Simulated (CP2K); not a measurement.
**CH3FGeO (SMILES C[O][Ge][F]) at GFN2-xTB**

What is the vertical ionisation energy of CH3FGeO at GFN2-xTB? 

Program for the calculation: CP2K 2026.2.

4 further runs of the same task are left out: 4 set aside as unsound or not needed. Runs told in other sessions of the task aren't counted.

### 1 Starting point

CH3FGeO: 7 atoms, total charge 0, spin state singlet. As SMILES, `C[O][Ge][F]`. The coordinates come from a PBE0-D4/def2-TZVP relaxation. This is one conformer, not always the lowest.

Bond lengths: C1–O2 1.413 Å, O2–Ge3 1.764 Å, Ge3–F4 1.768 Å, C1–H5 1.092 Å, C1–H6 1.093 Å, C1–H7 1.093 Å. Angles: C1–O2–Ge3 128.6°, O2–Ge3–F4 99.1°, O2–C1–H5 112.1°, O2–C1–H6 109.1°, O2–C1–H7 109.0°, H5–C1–H6 109.1°, H5–C1–H7 109.1°, H6–C1–H7 108.4°.

### 2 A single-point energy at GFN2-xTB

File molecule.xyz:

```xyz
7

C     -0.504800     0.491500     0.394900
O      0.412400     0.624200    -0.671900
Ge     1.441700    -0.610700    -1.398400
F      0.967400    -1.990600    -0.400200
H     -0.548500    -0.532200     0.773800
H     -0.208000     1.161100     1.206600
H     -1.498700     0.788500     0.049700
```

File qs.inp:

```
&GLOBAL
    PROJECT_NAME qs
    RUN_TYPE ENERGY
    PRINT_LEVEL MEDIUM
&END GLOBAL

&FORCE_EVAL
    METHOD Quickstep
    &DFT
        &QS
            METHOD XTB
            EPS_DEFAULT 1.0E-10
            &XTB
                GFN_TYPE TBLITE
                &TBLITE
                    METHOD GFN2
                &END TBLITE
                CHECK_ATOMIC_CHARGES F
            &END XTB
        &END QS
        &POISSON
            PERIODIC NONE
            POISSON_SOLVER ANALYTIC
        &END POISSON
        &SCF
            SCF_GUESS ATOMIC
            EPS_SCF 1.0E-06
            MAX_SCF 150
            ADDED_MOS 2
            &DIAGONALIZATION
                ALGORITHM STANDARD
            &END DIAGONALIZATION
            &MIXING
                METHOD DIRECT_P_MIXING
                ALPHA 0.4
            &END MIXING
        &END SCF
        &PRINT
            &MOMENTS
                PERIODIC F
                REFERENCE COM
                MAX_MOMENT 1
            &END MOMENTS
            &MO ON
                ENERGIES T
                OCCUPATION_NUMBERS T
                NDIGITS 6
                &EACH
                    QS_SCF 0
                &END EACH
                ADD_LAST NUMERIC
            &END MO
            &HIRSHFELD OFF
            &END HIRSHFELD
        &END PRINT
    &END DFT
    &SUBSYS
        &CELL
            ABC 12.9 13.2 12.6
            PERIODIC NONE
        &END CELL
        &TOPOLOGY
            COORD_FILE_NAME molecule.xyz
            COORD_FILE_FORMAT XYZ
            &CENTER_COORDINATES
            &END CENTER_COORDINATES
        &END TOPOLOGY
    &END SUBSYS
&END FORCE_EVAL
```

The run is started by

```
$ OMP_NUM_THREADS=1 cp2k.psmp -i qs.inp > qs.out 2>&1
```

What it wrote, shortened:

```text
CP2K| version string:                                       CP2K version 2026.2
[...]
 GLOBAL| Method name                                                        CP2K
[...]
 GLOBAL| Run type                                                         ENERGY
[...]
                             - Atoms:                                          7
[...]
                             - Spherical basis functions:                     24
[...]
 Number of electrons:                                                         24
[...]
  *** SCF run converged in    18 steps ***
[...]
  Fermi energy:                                                -0.28387601692857
[...]
 TB_DIPOLE| Moment [Debye]          0.45217395       0.85372531      -0.79580882
 TB_DIPOLE| Derivative [a.u.]       0.00000000       0.00000000       0.00000000
[...]
 ENERGY| Total FORCE_EVAL ( QS ) energy [hartree]            -14.510462257579135
[...]
```

Wall time 0.95 s (1 thread of Intel Xeon 6975P-C (Granite Rapids), shared host); peak memory 0.19 GiB.

### 3 The doublet cation

molecule.xyz is that of step 2.

File run.inp:

```
&GLOBAL
   PROJECT run
   RUN_TYPE ENERGY
   PRINT_LEVEL MEDIUM
&END GLOBAL

&FORCE_EVAL
   METHOD Quickstep
   &DFT
      CHARGE 1
      MULTIPLICITY 2
      UNRESTRICTED_KOHN_SHAM T
      ! Quickstep
      &QS
         METHOD XTB
         EPS_DEFAULT 1.0E-10
         &XTB
            GFN_TYPE TBLITE
            &TBLITE
               METHOD GFN2
            &END TBLITE
            CHECK_ATOMIC_CHARGES F
         &END XTB
      &END QS
      &POISSON
         PERIODIC NONE
         POISSON_SOLVER ANALYTIC
      &END POISSON
      &SCF
         SCF_GUESS ATOMIC
         EPS_SCF 1.0E-06
         MAX_SCF 150
         ADDED_MOS 4
         &DIAGONALIZATION
            ALGORITHM STANDARD
         &END DIAGONALIZATION
         &MIXING
            METHOD DIRECT_P_MIXING
            ALPHA 0.4
         &END MIXING
         &SMEAR ON
            METHOD FERMI_DIRAC
            ELECTRONIC_TEMPERATURE [K] 300
            FIXED_MAGNETIC_MOMENT 1.0
         &END SMEAR
      &END SCF
      &PRINT
         &MOMENTS
            PERIODIC F
            REFERENCE COM
            MAX_MOMENT 1
         &END MOMENTS
         &MO ON
            ENERGIES T
            OCCUPATION_NUMBERS T
            NDIGITS 6
            &EACH
               QS_SCF 0
            &END EACH
            ADD_LAST NUMERIC
         &END MO
         &HIRSHFELD OFF
         &END HIRSHFELD
      &END PRINT
   &END DFT
   &SUBSYS
      ! vacuum box
      &CELL
         ABC 12.9 13.2 12.6
         PERIODIC NONE
      &END CELL
      &TOPOLOGY
         COORD_FILE_NAME molecule.xyz
         COORD_FILE_FORMAT XYZ
         &CENTER_COORDINATES
         &END CENTER_COORDINATES
      &END TOPOLOGY
   &END SUBSYS
&END FORCE_EVAL
```

The run is started by

```
$ OMP_NUM_THREADS=1 cp2k.psmp -i run.inp > run.out 2>&1
```

What it wrote, shortened:

```text
CP2K| version string:                                       CP2K version 2026.2
[...]
 GLOBAL| Method name                                                        CP2K
[...]
 GLOBAL| Run type                                                         ENERGY
[...]
                             - Atoms:                                          7
[...]
                             - Spherical basis functions:                     24
[...]
 Number of electrons:                                                         12
[...]
  *** SCF run converged in    25 steps ***
[...]
  Fermi energy:                                                -0.60241372805825
[...]
 TB_DIPOLE| Moment [Debye]         -3.77975770       3.19486423       3.10228447
 TB_DIPOLE| Derivative [a.u.]       0.00000000       0.00000000       0.00000000
[...]
 ENERGY| Total FORCE_EVAL ( QS ) energy [hartree]            -13.959288169030104
[...]
```

Run time: 1.1 s. Hardware: 1 thread of Intel Xeon 6975P-C (Granite Rapids), shared host; peak memory 0.19 GiB.

### 4 Summary of results

Level: GFN2-xTB.

| quantity | value |
| --- | --- |
| singlet CH3FGeO: total energy | -14.51046 Eh |
| singlet CH3FGeO: dipole moment (from atomic charges alone) | 1.25 D |
| singlet CH3FGeO: HOMO energy | -11.55 eV |
| singlet CH3FGeO: LUMO energy | -6.83 eV |
| singlet CH3FGeO: HOMO–LUMO gap | 4.72 eV |
| singlet CH3FGeO: dispersion energy | -8.45 kJ/mol |
| doublet cation: total energy | -13.95929 Eh |
| doublet cation: HOMO energy (highest over α and β) | -18.57 eV |
| doublet cation: LUMO energy (lowest over α and β) | -18.44 eV |
| doublet cation: dispersion energy | -6.75 kJ/mol |
| vertical ionisation energy (to the doublet cation) | 14.998 eV |

In words: The vertical ionisation energy comes to 15.00 eV (1447 kJ/mol). No empirical shift is applied, and without it xTB methods put this difference several eV too high. The dipole (singlet CH3FGeO) comes from point charges on the atoms alone, without atomic dipoles, so it is partial.
